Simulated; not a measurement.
# LaPtGe (I4_1md): from the first guess to the electronic structure

Method: DFT r²SCAN, scalar-relativistic, plane waves, PAW (the target; the first runs use scalar-relativistic PBE).

### 1 The starting structure

Symmetry: I4_1md, No. 109, tetragonal system. The conventional cell has a = 4.279 Å, b = 4.279 Å, c = 15.083 Å, α = 90.00°, β = 90.00°, γ = 90.00°. La (site symmetry 2mm) has 6 Ge at 3.26 to 3.33 Å and 6 Pt at 3.28 to 3.29 Å as nearest neighbours. Around Ge (site symmetry 2mm) lie 3 Pt at 2.49 to 2.50 Å. Pt (site symmetry 2mm) is surrounded by 3 Ge at 2.49 to 2.50 Å.

Structure file:

```
La Ge Pt
1.0
    -2.13972    2.13972    7.54133
     2.13972   -2.13972    7.54133
     2.13972    2.13972   -7.54133
La Ge Pt
2 2 2
Cartesian
  2.1397 0.0000 7.5396
  0.0000 0.0000 11.3103
  0.0000 2.1397 6.3218
  0.0000 0.0000 2.5511
  2.1397 0.0000 1.2816
  0.0000 0.0000 5.0523
```

### 2 Full relaxation (PBE, 6×6×6 mesh)

Contents of input.yaml:

```yaml
crystal:
  lattice:
    - [-2.13972037, 2.13972037, 7.54132906]
    - [2.13972037, -2.13972037, 7.54132906]
    - [2.13972037, 2.13972037, -7.54132906]
  atoms:
    - { symbol: La, position: [0.49988497, 0.99988497, 0.5] }
    - { symbol: La, position: [0.74988497, 0.74988497, 0.0] }
    - { symbol: Ge, position: [0.91914145, 0.41914145, 0.5] }
    - { symbol: Ge, position: [0.16914145, 0.16914145, 0.0] }
    - { symbol: Pt, position: [0.08497258, 0.58497258, 0.5] }
    - { symbol: Pt, position: [0.33497258, 0.33497258, 0.0] }
basis:
  ecutwfc: 420
  ecutrho_ratio: 4
kpoints:
  mp_grid: { grid: [6, 6, 6] }
hamiltonian:
  xc: pbe
scf:
  occupations: { method: gaussian, width: 0.05 }
output:
  forces: true
  stress: true
  eigenvalues: true
relax:
  f_tol: 0.03
  max_steps: 60
  cell: { stress_tol: 0.3 }
```

On the command line:

```
$ dft run input.yaml --threads 4 --pin off --max-ram 10240MiB --backend cpu --events-out ev --progress --plain --runs-dir out
```

What time and memory should one allow on 4 threads of Arm Neoverse V2, shared host?

About 24 s, with a peak of 0.6 GiB.
